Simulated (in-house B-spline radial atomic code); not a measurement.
**Sm³⁰⁺: excited configurations**

Wanted: excitation energies of Sm³⁰⁺ as differences of total energies (ΔSCF).

The numbers are computed with in-house B-spline radial atomic code version 1 (non-relativistic Hartree-Fock, average of configuration, point nucleus, basis-set limit), except any that are marked as measured or tabulated.

## (1) Starting point

* element: samarium (Z = 62)
* charge: +30
* electrons: 32
* configuration: [Ar] 3d10 4s2 4p2
* Hamiltonian: non-relativistic
* nucleus: point

Outer shells as boxes (Hund's rule):

[Ar] 3d10 4s2 4p2
```
[Ar] core
3d [↑↓][↑↓][↑↓][↑↓][↑↓]
4s [↑↓]
4p [↑ ][↑ ][  ]
```

The boxes draw the filling by Hund's rule, which heavy ions in jj coupling don't follow; these runs average over all states of the configuration.

The run's settings:

```ini
Z = 62
electrons = 32.0
configuration = [Ar] 3d10 4s2 4p2
hamiltonian = nr
method = hf
spin_polarised = False
```

The reference is known from an earlier run: -9567.218606 hartree in all. Up to eight levels, counted from the top:

```
orbital  occupation  energy (eV)  <r> (bohr)
     1s           2     -45597.7     0.02447
     2s           2     -8223.70      0.1041
     2p           6     -7854.67     0.08848
     3s           2     -2628.53      0.2652
     3p           6     -2464.60      0.2552
     3d          10     -2169.16      0.2266
     4s           2     -1199.65      0.5411
     4p           2     -1137.72      0.5412
```

## (2) Run with [Ar] 3d10 4p2 5f1 6f1

The run's settings:

```ini
Z = 62
electrons = 32.0
configuration = [Ar] 3d10 4p2 5f1 6f1
hamiltonian = nr
method = hf
spin_polarised = False
```

Main fields of the result record, rounded:

```text
{
  "status": "converged",
  "scf [iteration, energy, orbital gradient]": [
    [1, -9412.69659094, 5.6],
    [2, -9508.39069745, 1.74],
    [3, -9512.52089681, 0.493],
    [4, -9513.25955311, 0.199],
    [5, -9513.38925174, 0.0674],
    [6, -9513.39728521, 0.0152],
    [7, -9513.39739372, 0.00412],
    [8, -9513.39740129, 0.000478],
    [9, -9513.39740161, 0.000212],
    [10, -9513.39740162, 8.89e-07],
    [11, -9513.39740162, 2.33e-06],
    [12, -9513.39740162, 2.51e-08]
  ],
  "energy [hartree]": {"total": -9513.39740161, "kinetic": 9513.39739829, "nuclear": -21145.8607552, "coulomb": 2300.50609885, "exact_exchange": -181.440143566},
  "orbitals [hartree, bohr; first row names the columns]": [
    ["name", "occ", "eps", "<r>"],
    ["1s", 2.0, -1677.9802, 0.024471],
    ["2s", 2.0, -304.17837, 0.10409],
    ["2p", 6.0, -290.71153, 0.088447],
    ["3s", 2.0, -98.196386, 0.26523],
    ["3p", 6.0, -92.277546, 0.25479],
    ["3d", 10.0, -81.495581, 0.22602],
    ["4p", 2.0, -42.752637, 0.5363],
    ["5f", 1.0, -20.418824, 1.1044],
    ["6f", 1.0, -14.807266, 1.2479]
  ],
  "sum_r [bohr^k]": {"-1": 341.0623, "1": 8.532139, "2": 5.233419},
  "energy_minus_base [hartree]": 53.8212048
}
```

It took 0.15 s on 1 thread, shared host.

energy_minus_base is the energy less that of the reference run.

## (3) Energies above the reference

| net move | configuration | energy above the reference (eV) | largest <r> (bohr) |
| --- | --- | --- | --- |
| 2×4s → 5f, 6f | [Ar] 3d10 4p2 5f1 6f1 | 1464.55 | 1.25 |

What this shows: The promotion costs 1464.55 eV. 1 of them lies more than 2 % above the ionisation threshold that Koopmans' theorem gives (1137.72 eV), where such states can decay by emitting an electron. Two partly filled shells share a symmetry and can mix in the average, which may lower the energy, for: 2×4s → 5f, 6f. These are averages over configurations, without correlation, not spectroscopic levels.
